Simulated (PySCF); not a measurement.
# CDyO3 (Dy(CO3)+): the cost of one run

Method: PBE0, Dy lcecp-1-SVP with ECP55, O def2-SVP, C def2-SVP; scalar-relativistic core potentials, no spin–orbit coupling; program: PySCF 2.14.0.

2 further runs of the same task are left out: 2 for a known fault of the program.

### Step 1. The starting structure

5 atoms, charge 1, spin multiplicity 1.

Bond lengths: Dy1–O2 2.448 Å, Dy1–O3 2.448 Å, Dy1–C4 2.866 Å, O2–C4 1.293 Å, O3–C4 1.293 Å, C4–O5 1.250 Å. Angles: O2–Dy1–O3 53.4°, O2–Dy1–C4 26.7°, O3–Dy1–C4 26.7°, Dy1–O2–C4 95.0°, Dy1–O3–C4 95.0°, Dy1–C4–O2 58.3°, Dy1–C4–O3 58.3°, Dy1–C4–O5 180.0°, O2–C4–O3 116.6°, O2–C4–O5 121.7°, O3–C4–O5 121.7°.

Coordinates:

```
Dy    0.0000    0.0000    0.0000
O     1.1000    0.0000    2.1864
O    -1.1000    0.0000    2.1864
C     0.0000    0.0000    2.8664
O     0.0000    0.0000    4.1164
```

Formal oxidation states: Dy +3. Each metal's 9 4f electrons lie in its core potential, so multiplicities, spins and levels count the valence alone.

### Step 2. SCF at the start, singlet

run.py (the lines that set the calculation) reads:

```python
mol = gto.M(atom='''
Dy     0.00000     0.00000     0.00000
O      1.10000     0.00000     2.18640
O     -1.10000     0.00000     2.18640
C      0.00000     0.00000     2.86640
O      0.00000     0.00000     4.11640''',
    basis={'Dy': 'lcecp-1-SVP', 'O': 'def2-SVP', 'C': 'def2-SVP'},
    ecp={'Dy': 'lcecp-1-SVP'},
    charge=1, spin=0)
mf = dft.RKS(mol, xc='PBE0')
mf.grids.atom_grid = (50, 194)  # f atoms: unpruned, at least (60, 302)
mf = mf.density_fit()  # fitting sets: Dy AutoAux, O def2-universal-JKFIT, C def2-universal-JKFIT
mf.conv_tol = 1e-08; mf.max_cycle = 55
mf.kernel(dm0)  # dm0: free metal ions and neutral atoms
```

Command:

```bash
$ OMP_NUM_THREADS=2 python run.py
```

**Question.** How long does this run take on 2 threads of Arm Neoverse V1, shared host, and how much memory does it need?

About 2.7 s, with a peak of 0.44 GiB.
